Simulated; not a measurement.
Task: an atomisation energy of BClGeH4S, SMILES B[S][GeH2][Cl], with the program's Python interface. Give the script and its output. Use (for the species named): PBE, def2-TZVP basis, multiplicity 1, D3BJ dispersion.

```xyz
8

B    -0.3071    1.6120    0.1314
S     1.2656    0.7720    0.4695
Ge    0.3474   -1.2185    0.0475
Cl   -0.0603   -1.3652   -2.0404
H    -0.6081    2.0031   -0.9959
H    -1.1292    1.8548    0.9920
H     1.4376   -2.3197    0.4209
H    -0.8537   -1.3955    0.9192
```

`run_tae.py`:
```python
"""Atomisation energy of BClGeH4S at the given geometry."""

from collections import Counter

import dft as az

BASIS = "def2-TZVP"
XC = "pbe"
VDW = "d3bj"


def energy(molecule, charge=0, unpaired=0):
    calc = (
        molecule.calculation()
        .basis(gaussian=BASIS)
        .functional(XC, dispersion=VDW)
    )
    if charge:
        calc = calc.charge(charge)
    if unpaired:
        calc = calc.spin("collinear", total=unpaired)
    report = calc.run().report
    if report["published_state_doubts"]:
        print("  doubts:", report["published_state_doubts"])
    return report["free_energy_ev"]

molecule = (
    az.Crystal.molecule()
    .atom("B", (-0.3071, 1.612, 0.1314))
    .atom("S", (1.2656, 0.772, 0.4695))
    .atom("Ge", (0.3474, -1.2185, 0.0475))
    .atom("Cl", (-0.0603, -1.3652, -2.0404))
    .atom("H", (-0.6081, 2.0031, -0.9959))
    .atom("H", (-1.1292, 1.8548, 0.992))
    .atom("H", (1.4376, -2.3197, 0.4209))
    .atom("H", (-0.8537, -1.3955, 0.9192))
)

# Hund ground states
unpaired = {"B": 1, "S": 2, "Ge": 2, "Cl": 1, "H": 1}
counts = Counter(site.symbol for site in molecule.cartesian_sites)
atom_energy = {s: energy(az.Crystal.molecule().atom(s, (0, 0, 0)), 0, unpaired[s]) for s in counts}
whole = energy(molecule, 0, 0)
for s, e in atom_energy.items():
    print(f"{s:2s} x{counts[s]}  {e:14.5f} eV")
print(f"BClGeH4S: {whole:.5f} eV")
split = sum(counts[s] * e for s, e in atom_energy.items()) - whole
print(f"atomisation energy (no zero-point term): {96.485332 * split:.1f} kJ/mol, {split / sum(counts.values()):.3f} eV an atom")
```

```console
$ python run_tae.py
B  x1      -669.67447 eV
S  x1    -10828.45365 eV
Ge x1    -56507.21275 eV
Cl x1    -12516.10556 eV
H  x4       -13.59523 eV
BClGeH4S: -80600.39500 eV
atomisation energy (no zero-point term): 2370.4 kJ/mol, 3.071 eV an atom
```

2370.4 kJ/mol from the electronic energies, without the zero-point term.

Caveats:
- The settings weren't tested for convergence.
- The geometry is a force-field or estimated start, not a minimum of this method, and the basis set is short of its limit. All parts are taken at fixed geometry, without zero-point energy.
- This functional overbinds, so such energies come out a few per cent too high (LDA far more).
- It ran for 7.9 s on 1 thread of Arm Neoverse V1 (shared host), peak memory 0.28 GiB.
